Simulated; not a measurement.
# InAs (wurtzite): the structure under pressure, part 2 of 3

The task, for InAs (wurtzite): follow the structure under pressure.

unnamed code; DFT HSE06, scalar-relativistic, plane waves, PAW. The steps go on from the part before.

## (3) Cell and atoms relaxed at 4 GPa

It takes the final geometry of step 2.

The input, input.yaml:

```yaml
crystal:
  lattice:
    - [4.312352137, 0.0, 0.0]
    - [-2.1561760685, 3.7346065007, 0.0]
    - [0.0, 0.0, 7.074173742]
  atoms:
    - { symbol: In, position: [0.3333333333, 0.6666666667, 0.0001405518] }
    - { symbol: In, position: [0.6666666667, 0.3333333333, 0.5001405518] }
    - { symbol: As, position: [0.3333333333, 0.6666666667, 0.3748594482] }
    - { symbol: As, position: [0.6666666667, 0.3333333333, 0.8748594482] }
scf:
  occupations: { method: gaussian, width: 0.02 }
output:
  forces: true
  stress: true
  eigenvalues: true
hamiltonian:
  xc: hse06
basis:
  ecutwfc: 500
kpoints:
  mp_grid: { grid: [6, 6, 4] }
relax:
  f_tol: 0.002
  max_steps: 60
  cell: { stress_tol: 0.02, p_target: 4 }
```

Run with:

```console
$ dft run input.yaml --threads 8 --pin off --max-ram 16384MiB --backend cpu --events-out ev --progress --plain --runs-dir out
```

Log:

```text
Warning: RAYON_NUM_THREADS=8 ignored (pool sized by the plan → 8); use --threads N
Engine: dft, aarch64-unknown-linux-gnu
Pseudopotentials: kind: paw
Pseudopotential: In, paw, valence charge 13, recommended cutoff 420 eV (normal), In.paw
Pseudopotential: As, paw, valence charge 15, recommended cutoff 420 eV (normal), As.paw
Functional definition: HSE06
  parameter a = 0.25
  parameter omega = 0.11/bohr
  exchange = pbe_x - a*pbe_x_sr(omega) + a*exact_x_sr(omega)
  correlation = pbe_c
Crystal: 4 atoms, lattice volume = 113.929 Å³
Basis set: ecut = 500 eV, 2875 PW (Γ), exchange–correlation on 64×64×108 points (8 copies of the dense FFT grid, shifted against one another)
Bands: 34, of which v1, the nominal top of the filled ones, is band 28 counted from 1 (27 counted from 0)
Symmetry: 12 space group operations
Space group: P63mc (ITA 186), of the structure as read, at distance tolerance 4.8e-5 Å
k-points: 21 of 144 (time reversal used)
Non-local potential: In, projectors of the file, l = 0: 2, l = 1: 2, l = 2: 2, l = 3: 2
Non-local potential: As, projectors of the file, l = 0: 2, l = 1: 2, l = 2: 3, l = 3: 1
PAW form: soft (Blöchl's): semilocal exchange-correlation on the pseudo side does not see the compensation charge
PAW frozen core: In, regenerated for the run's functional, and the local potential with it (the file was generated under x = pbe(κ = 0.804, μ = 0.2195149727645171), c = pbe(β = 0.06672455060314922))
PAW frozen core: As, regenerated for the run's functional, and the local potential with it (the file was generated under x = pbe(κ = 0.804, μ = 0.2195149727645171), c = pbe(β = 0.06672455060314922))
PAW one-centre angular grid: In, 590 points (default); XC on 64 Gauss nodes
PAW one-centre angular grid: As, 590 points (default); XC on 64 Gauss nodes
Initial density: superposition of atomic densities (neutral atoms: chi_scale 0, normalization atom), corrected by the library's trained network
Initial wavefunctions: pseudopotential atomic-orbital guess
Functional: x = pbe(κ = 0.804, μ = 0.2195149727645171), c = pbe(β = 0.06672455060314922), warm-up for x = pbe(κ = 0.804, μ = 0.2195149727645171) + 0.25 (exact − pbe) at short range (hse, ω = 0.20786987370883472 Å⁻¹), c = pbe(β = 0.06672455060314922); HSE06 as pw.x's `hse` composes it (authors' and Libxc's form: `xc: wpbeh`)
SCF iter   1: F=—  HF=-20908.868758 eV  |F-HF|=—  |Δ(HF+E_count)|=         —  Δρ=2.24e-3  dr2=1.28e-2  ethr=1.77e-3  ⟨swp⟩=9.3  Hψ=3071  notcnv=0
preconditioner: auto → Kerker (q_TF=auto, 2.424 Å⁻¹)  [metal: Δε(μ)=0.000 eV  Ē_g=13.918 eV  σ=0.020 eV  W_gap=0.00  n_scr=22 (ndim 8)  ℏωp=20.9 eV  f_vac=0.106  D(μ)=0.78/eV (n_scr^D=2)]
SCF iter   2: F=—  HF=-20908.865854 eV  |F-HF|=—  |Δ(HF+E_count)|=   2.90e-3  Δρ=1.16e-3  dr2=3.61e-3  ethr=2.29e-5  ⟨swp⟩=5.7  Hψ=1879  notcnv=0  defer=15
SCF iter   3: F=—  HF=-20908.865238 eV  |F-HF|=—  |Δ(HF+E_count)|=   6.16e-4  Δρ=4.79e-4  dr2=6.40e-4  ethr=6.44e-6  ⟨swp⟩=3.8  Hψ=1704  notcnv=0  defer=7
SCF iter   4: F=—  HF=-20908.865217 eV  |F-HF|=—  |Δ(HF+E_count)|=   2.12e-5  Δρ=2.14e-4  dr2=9.61e-5  ethr=1.14e-6  ⟨swp⟩=4.0  Hψ=1755  notcnv=0  defer=1
SCF iter   5: F=—  HF=-20908.865286 eV  |F-HF|=—  |Δ(HF+E_count)|=   6.88e-5  Δρ=1.01e-4  dr2=2.73e-5  ethr=1.72e-7  ⟨swp⟩=3.9  Hψ=1617  notcnv=0  defer=1
iter 6 solved again at ethr=3.64e-9 eV; its pass at ethr=4.87e-8 eV (dr2=2.04e-6 eV) is discarded
SCF iter   6: F=—  HF=-20908.865309 eV  |F-HF|=—  |Δ(HF+E_count)|=   2.29e-5  Δρ=3.45e-5  dr2=2.09e-6  ethr=3.64e-9  ⟨swp⟩=4.0  Hψ=3288  notcnv=0  defer=1
SCF iter   7: F=—  HF=-20908.865312 eV  |F-HF|=—  |Δ(HF+E_count)|=   3.48e-6  Δρ=9.29e-6  dr2=1.60e-7  ethr=3.64e-9  ⟨swp⟩=4.0  Hψ=1667  notcnv=0  defer=1
SCF iter   8: F=—  HF=-20908.865312 eV  |F-HF|=—  |Δ(HF+E_count)|=   4.04e-7  Δρ=3.92e-6  dr2=3.62e-8  ethr=2.86e-10  ⟨swp⟩=4.0  Hψ=1652  notcnv=0
SCF iter   9: F=—  HF=-20908.865313 eV  |F-HF|=—  |Δ(HF+E_count)|=   8.23e-8  Δρ=1.41e-6  dr2=2.72e-9  ethr=6.46e-11  ⟨swp⟩=4.0  Hψ=1566  notcnv=0
SCF iter  10: F=—  HF=-20908.865313 eV  |F-HF|=—  |Δ(HF+E_count)|=   1.63e-9  Δρ=4.11e-7  dr2=2.76e-10  ethr=4.86e-12  ⟨swp⟩=4.0  Hψ=2076  notcnv=0
SCF iter  11: F=—  HF=-20908.865313 eV  |F-HF|=—  |Δ(HF+E_count)|=  2.47e-10  Δρ=1.43e-7  dr2=4.26e-11  ethr=1.00e-12  ⟨swp⟩=3.4  Hψ=1474  notcnv=0
SCF iter  12: F=—  HF=-20908.865313 eV  |F-HF|=—  |Δ(HF+E_count)|=  5.09e-11  Δρ=8.09e-8  dr2=9.52e-12  ethr=1.00e-12  ⟨swp⟩=2.2  Hψ=1308  notcnv=0
SCF iter  13: F=-20908.865313 eV  HF=-20908.865313 eV  |F-HF|=0.00e0  |Δ(HF+E_count)|=  7.28e-12  Δρ=3.27e-8  dr2=1.40e-12  ethr=1.00e-12  ⟨swp⟩=2.0  Hψ=1303  notcnv=0
SCF 1 converged in 13 iterations: F = -20908.865313 eV  dr2 = 1.40e-12
Initial density: handed on by an earlier stage of this run
Initial wavefunctions: those handed on with the density
Functional: x = pbe(κ = 0.804, μ = 0.2195149727645171) + 0.25 (exact − pbe) at short range (hse, ω = 0.20786987370883472 Å⁻¹), c = pbe(β = 0.06672455060314922); HSE06 as pw.x's `hse` composes it (authors' and Libxc's form: `xc: wpbeh`)
Exchange kernel: α = 0.2500, screened, ω = 0.2079 Å⁻¹, Wigner–Seitz truncation, v(0) = 1046.8825 eV·Å³, q-mesh 6×6×4, nearest image of the exchange supercell L = 25.87 Å, pair-density grid 24×24×36, without the augmentation charges, whose exchange is taken in its separable form by FFT convolution over the k-point mesh (sized by the pseudopotential files, 30×30×54 at the most), smooth part of the exact exchange by density-matrix convolution
Frozen-core exchange: fock
iter 1 solved again at ethr=3.25e-5 eV; its pass at ethr=1.00e-1 eV (dr2=1.82e-2 eV) is discarded
SCF iter   1: F=—  HF=-20919.297603 eV  |F-HF|=—  |Δ(HF+E_count)|=         —  Δρ=6.16e-3  dr2=2.35e-2  ethr=3.25e-5  ⟨swp⟩=5.1  Hψ=4384  notcnv=0
preconditioner: auto → none  [insulator: Δε(μ)=0.301 eV  Ē_g=15.832 eV  σ=0.020 eV  W_gap=1.00  n_scr=22 (ndim 8)  ℏωp=20.9 eV  f_vac=0.095  D(μ)=0.00/eV (n_scr^D=0)]
SCF iter   2: F=—  HF=-20919.297602 eV  |F-HF|=—  |Δ(HF+E_count)|=   1.34e-6  Δρ=3.10e-3  dr2=4.70e-3  ethr=3.25e-5  ⟨swp⟩=4.4  Hψ=2051  notcnv=0  defer=2
SCF iter   3: F=—  HF=-20919.297816 eV  |F-HF|=—  |Δ(HF+E_count)|=   2.14e-4  Δρ=7.94e-4  dr2=3.36e-4  ethr=8.27e-6  ⟨swp⟩=3.6  Hψ=1724  notcnv=0  defer=3
SCF iter   4: F=—  HF=-20919.297794 eV  |F-HF|=—  |Δ(HF+E_count)|=   2.24e-5  Δρ=2.34e-4  dr2=3.36e-5  ethr=5.98e-7  ⟨swp⟩=4.0  Hψ=1907  notcnv=0
SCF iter   5: F=-20919.297772 eV  HF=-20919.297773 eV  |F-HF|=9.22e-7  |Δ(HF+E_count)|=   2.10e-5  Δρ=2.58e-5  dr2=6.61e-7  ethr=5.96e-8  ⟨swp⟩=3.1  Hψ=1809  notcnv=0  defer=2
SCF 2 stopped early in 5 iterations: F = -20919.297772 eV  dr2 = 6.61e-7
  Residual-converged pass: ⟨swp⟩=4.2  Hψ=2093  notcnv=0  max |occ|·‖R‖ = 6.5e-6 eV (tolerance 6.7e-6 eV)  dr2=5.90e-7  dr2_onsite=4.62e-7  max |Δocc| = 8.2e-49
hybrid outer 1: dexx = +1.940e-2 eV, tail = 9.27e-5 eV
Exchange kernel: α = 0.2500, screened, ω = 0.2079 Å⁻¹, Wigner–Seitz truncation, v(0) = 1046.8825 eV·Å³, q-mesh 6×6×4, nearest image of the exchange supercell L = 25.87 Å, pair-density grid 24×24×36, without the augmentation charges, whose exchange is taken in its separable form by FFT convolution over the k-point mesh (sized by the pseudopotential files, 30×30×54 at the most), smooth part of the exact exchange by density-matrix convolution
Frozen-core exchange: fock
SCF iter   1: F=—  HF=-20919.298024 eV  |F-HF|=—  |Δ(HF+E_count)|=         —  Δρ=6.36e-5  dr2=2.37e-6  ethr=8.28e-7  ⟨swp⟩=5.0  Hψ=1597  notcnv=0
preconditioner: auto → none  [insulator: Δε(μ)=0.404 eV  Ē_g=15.817 eV  σ=0.020 eV  W_gap=1.00  n_scr=22 (ndim 8)  ℏωp=20.9 eV  f_vac=0.099  D(μ)=0.00/eV (n_scr^D=0)]
SCF iter   2: F=—  HF=-20919.298026 eV  |F-HF|=—  |Δ(HF+E_count)|=   2.13e-6  Δρ=3.18e-5  dr2=8.29e-7  ethr=3.99e-9  ⟨swp⟩=4.4  Hψ=2470  notcnv=0
SCF iter   3: F=—  HF=-20919.298026 eV  |F-HF|=—  |Δ(HF+E_count)|=   1.23e-7  Δρ=9.91e-6  dr2=6.32e-8  ethr=1.46e-9  ⟨swp⟩=3.1  Hψ=1425  notcnv=0  defer=1
SCF iter   4: F=—  HF=-20919.298026 eV  |F-HF|=—  |Δ(HF+E_count)|=   5.23e-9  Δρ=2.21e-6  dr2=6.82e-9  ethr=1.06e-10  ⟨swp⟩=4.0  Hψ=1514  notcnv=0
SCF iter   5: F=—  HF=-20919.298026 eV  |F-HF|=—  |Δ(HF+E_count)|=  2.00e-10  Δρ=1.22e-6  dr2=2.25e-9  ethr=1.19e-11  ⟨swp⟩=4.0  Hψ=1959  notcnv=0
SCF iter   6: F=-20919.298026 eV  HF=-20919.298026 eV  |F-HF|=2.11e-10  |Δ(HF+E_count)|=  8.37e-10  Δρ=4.82e-7  dr2=3.03e-10  ethr=3.88e-12  ⟨swp⟩=3.1  Hψ=1377  notcnv=0
SCF 3 stopped early in 6 iterations: F = -20919.298026 eV  dr2 = 3.03e-10
  Residual-converged pass: ⟨swp⟩=4.0  Hψ=1936  notcnv=0  max |occ|·‖R‖ = 4.6e-7 eV (tolerance 4.7e-7 eV)  dr2=2.58e-10  dr2_onsite=3.23e-11  max |Δocc| = 1.6e-51
hybrid outer 2: dexx = +1.071e-6 eV, tail = 2.79e-8 eV, Δε = 2.86e-3 eV (about 8.71e-5 eV left of the loop's levels), ΔF = 1.17e-3 eV/Å (tail 4.96e-4)
Exchange kernel: α = 0.2500, screened, ω = 0.2079 Å⁻¹, Wigner–Seitz truncation, v(0) = 1046.8825 eV·Å³, q-mesh 6×6×4, nearest image of the exchange supercell L = 25.87 Å, pair-density grid 24×24×36, without the augmentation charges, whose exchange is taken in its separable form by FFT convolution over the k-point mesh (sized by the pseudopotential files, 30×30×54 at the most), smooth part of the exact exchange by density-matrix convolution
Frozen-core exchange: fock
SCF iter   1: F=—  HF=-20919.298026 eV  |F-HF|=—  |Δ(HF+E_count)|=         —  Δρ=9.67e-7  dr2=7.33e-10  ethr=2.50e-10  ⟨swp⟩=8.6  Hψ=1981  notcnv=0
preconditioner: auto → none  [insulator: Δε(μ)=0.404 eV  Ē_g=15.818 eV  σ=0.020 eV  W_gap=1.00  n_scr=22 (ndim 8)  ℏωp=20.9 eV  f_vac=0.099  D(μ)=0.00/eV (n_scr^D=0)]
SCF iter   2: F=—  HF=-20919.298026 eV  |F-HF|=—  |Δ(HF+E_count)|=  6.04e-10  Δρ=4.48e-7  dr2=1.34e-10  ethr=1.22e-12  ⟨swp⟩=4.5  Hψ=2445  notcnv=0
SCF iter   3: F=—  HF=-20919.298026 eV  |F-HF|=—  |Δ(HF+E_count)|=  1.82e-11  Δρ=1.45e-7  dr2=9.25e-12  ethr=1.00e-12  ⟨swp⟩=2.0  Hψ=1302  notcnv=0
SCF iter   4: F=-20919.298026 eV  HF=-20919.298026 eV  |F-HF|=0.00e0  |Δ(HF+E_count)|=  3.64e-12  Δρ=5.39e-8  dr2=1.43e-12  ethr=1.00e-12  ⟨swp⟩=2.0  Hψ=1302  notcnv=0
SCF 4 converged in 4 iterations: F = -20919.298026 eV  dr2 = 1.43e-12
  Residual-converged pass: ⟨swp⟩=5.0  Hψ=2330  notcnv=0  max |occ|·‖R‖ = 9.8e-9 eV (tolerance 1.0e-8 eV)  dr2=1.05e-12  dr2_onsite=3.05e-13  max |Δocc| = 2.1e-54
hybrid outer 3: dexx = +4.342e-10 eV, tail = 8.26e-12 eV, Δε = 3.10e-5 eV (about 9.57e-7 eV left of the loop's levels), ΔF = 1.28e-5 eV/Å (tail 6.59e-6)
relax step   1: F+E_penalty+E_count = -20919.29802557 eV  Δ(F+E_penalty+E_count) = +0.000e0 eV  max|allowed force component| = 1.188e-3 eV/Å  Δτ_max = 0.0000 Å  P = +0.003 GPa  Ω = 113.929 Å³  (28 SCF iters, accepted)
[... 49 lines left out ...]
relax step   2: F+E_penalty+E_count = -20919.01631799 eV  Δ(F+E_penalty+E_count) = +2.817e-1 eV  max|allowed force component| = 3.110e-3 eV/Å  Δτ_max = 0.0011 Å  P = +8.353 GPa  Ω = 101.913 Å³  energy of the carried Pulay correction = +8.243e-4 eV  (21 SCF iters, accepted)
[... 49 lines left out ...]
relax step   3: F+E_penalty+E_count = -20919.23306410 eV  Δ(F+E_penalty+E_count) = -2.167e-1 eV  max|allowed force component| = 1.450e-3 eV/Å  Δτ_max = 0.0005 Å  P = +3.617 GPa  Ω = 107.840 Å³  energy of the carried Pulay correction = +4.065e-4 eV  (21 SCF iters, accepted)
[... 39 lines left out ...]
relax step   4: F+E_penalty+E_count = -20919.22118448 eV  Δ(F+E_penalty+E_count) = +1.188e-2 eV  max|allowed force component| = 7.506e-4 eV/Å  Δτ_max = 0.0004 Å  P = +3.968 GPa  Ω = 107.336 Å³  energy of the carried Pulay correction = +4.412e-4 eV  (17 SCF iters, accepted)
[... 34 lines left out ...]
relax step   5: F+E_penalty+E_count = -20919.22009432 eV  Δ(F+E_penalty+E_count) = +1.090e-3 eV  max|allowed force component| = 1.227e-3 eV/Å  Δτ_max = 0.0002 Å  P = +3.999 GPa  Ω = 107.292 Å³  energy of the carried Pulay correction = +4.442e-4 eV  (14 SCF iters, accepted)
[... 22 lines left out ...]
relax step   6: F+E_penalty+E_count = -20919.21970202 eV  Δ(F+E_penalty+E_count) = +3.923e-4 eV  max|allowed force component| = 1.223e-3 eV/Å  Δτ_max = 0.0000 Å  P = +3.997 GPa  Ω = 107.292 Å³  stress off target by 4.46e-3 GPa  SCF on the basis re-selected at this cell (its energy is not comparable with the rows above)  (8 SCF iters)
basis re-selected at this cell: Δ(F+E_penalty+E_count) = +3.923e-4 eV, ΔP = -0.002 GPa vs the last step (what re-selecting the basis moved, of the pressure what is left beyond the Pulay correction that the steps carried, after the strain that the cell walked since its last selection, with what the two solves' SCF thresholds leave and, on support functions, any second-order correction that the steps lacked; it is no measure of the basis error at this ecutwfc). This SCF's stress stands 4.46e-3 GPa from its target on what of the cell is left free (relax.cell.stress_tol is 2.00e-2 GPa) and its largest allowed force component is 1.22e-3 eV/Å (relax.f_tol is 2.00e-3 eV/Å): within both
hybrid SCF converged: 2 outer / 8 inner (+0 warm-up), last move |dexx| = 4.28e-11 eV, tail = 1.16e-11 eV
Stability not checked: this state was not tested for a lower state beside it, because the functional holds exact exchange (a hybrid, or Hartree-Fock), whose exchange loop this test does not read (fock_operator; see scf.lower_state_search)
Free energy (F): -20919.219702 eV
Frozen-core exchange: fock
Harris-Foulkes:  -20919.219702 eV  (|F-HF|=0.00e0)
Internal energy: -20919.219702 eV  (E = F + TS)
E sigma→0 (E₀):  -20919.219702 eV
Fermi energy:    8.303022 eV
--- Per-component energies (eV) ---
  E_band       = -736.962293
  E_kinetic    = 695.064193
  E_local      = -6487.546870  (includes V_loc(G=0)·N_el)
  E_nonlocal   = -607.004907
  E_hartree    = 3152.968280
  E_xc         = -470.238789
  E_vxc        = -286.697536  (∫ρ·V_xc dr)
  E_exx        = -187.429891  (= α·E_x^exact, valence–valence)
  E_paw        = -11924.517790  (= ΣΔE_a)
  E_vpaw       = 18.146069  (= ΣTr[D̂ρ^β])
  E_aug_tail   = 0.000004  (compensation charges beyond the density's cutoff)
  E_ewald      = -5090.015901
  E_core_change = -0.498030  (= ΣΔE_core)
  E_smearing   = -0.000000  (= −TS)
  E_closure    = 0.000000  (closes the sum)
  Σ components = -20919.219702   (vs F -20919.219702, Δ=0.00e0)
--- Forces (eV/Å), atoms counted from 1 ---
  atom   1  In    -0.00000000     0.00000000    -0.00122243
  atom   2  In     0.00000000    -0.00000000    -0.00122243
  atom   3  As     0.00000000     0.00000000     0.00122375
  atom   4  As     0.00000000    -0.00000000     0.00122375
  max |Σ_I F_I| component: 2.64e-6 eV/Å
--- Stress (GPa, compression-positive) ---
        3.995539       0.000000      -0.000000
        0.000000       3.995539       0.000000
       -0.000000       0.000000       3.999590
  P = ⅓ Tr σ = 3.9969 GPa (39.969 kbar)
--- Band table (eV; the first three rows and the last of 21) ---
  k-point 0: bands = ["-30.5763", "-30.5763", "-30.5728", "-30.5728", "-30.5728", "-30.5728", "-30.5637", "-30.5637", "-30.5633", "-30.5633", "-8.4977", "-8.3707", "-8.3646", "-8.3646", "-8.3409", "-8.3409", "-8.2333", "-8.2333", "-8.2091", "-8.2091", "-5.3837", "-3.6625", "1.4162", "6.7127", "6.7127", "7.7918", "7.9215", "7.9215", "8.6842", "9.3792", "12.4187", "12.4187", "12.7773", "14.1563"]
[... 3 lines left out ...]
--- Relaxed structure (5 steps of the walk, 5 accepted, 1 SCFs on fresh bases) ---
  F+E_penalty+E_count = -20919.21970202 eV   max|allowed force component| = 1.223e-3 eV/Å   (the final SCF, on the basis selected at the relaxed cell)
  cell:  # Å, volume = 107.2922 Å³
    - [4.2257239456632885, 0.0, -1.1421378245034922e-33]
    - [-2.1128619728316442, 3.6595842863246206, -2.2022738426274766e-34]
    - [-1.8736135526898457e-33, -1.4988908421518769e-33, 6.938012405626174]
  atoms:
    - { symbol: In, position: [0.33333333333333326, 0.6666666666666665, 0.0003356919476674833] }
    - { symbol: In, position: [0.6666666666666666, 0.33333333333333326, 0.5003356919476675] }
    - { symbol: As, position: [0.33333333333333326, 0.6666666666666665, 0.3746643080523326] }
    - { symbol: As, position: [0.6666666666666666, 0.33333333333333326, 0.8746643080523324] }
```

It took 3.7 min on 8 threads of Arm Neoverse V1, shared host; peak memory 4.5 GiB.

Relaxation path:

| step | energy from step 1 (eV/cell) | largest force component (eV/Å) | pressure (GPa) | volume (Å³) |
| --- | --- | --- | --- | --- |
| 1 | 0.0000 | 0.0012 | 0.00 | 113.93 |
| 2 | 0.2817 | 0.0031 | 8.35 | 101.91 |
| 3 | 0.0650 | 0.0014 | 3.62 | 107.84 |
| 4 | 0.0768 | 0.0008 | 3.97 | 107.34 |
| 5 | 0.0779 | 0.0012 | 4.00 | 107.29 |
| 6 | 0.0783 | 0.0012 | 4.00 | 107.29 |

Step 1 is the start. Step 6 repeats the geometry before it on a plane-wave basis chosen anew for that cell, so its energy need not be comparable with the rows above.

«Before» is this run's own start.

|  | before | after | change |
| --- | --- | --- | --- |
| a (Å) | 4.312 | 4.226 | -2.0 % |
| b (Å) | 4.312 | 4.226 | -2.0 % |
| c (Å) | 7.074 | 6.938 | -1.9 % |
| volume (Å³/atom) | 28.48 | 26.82 | -5.8 % |
| shortest distance (Å) | 2.643 | 2.591 | -2.0 % |
| space group (0.01 Å) | P6_3mc | P6_3mc | same |

Forces and stress were held to the start's 12 operations: a distortion of lower symmetry was not tested.

[end of part 2 of 3]
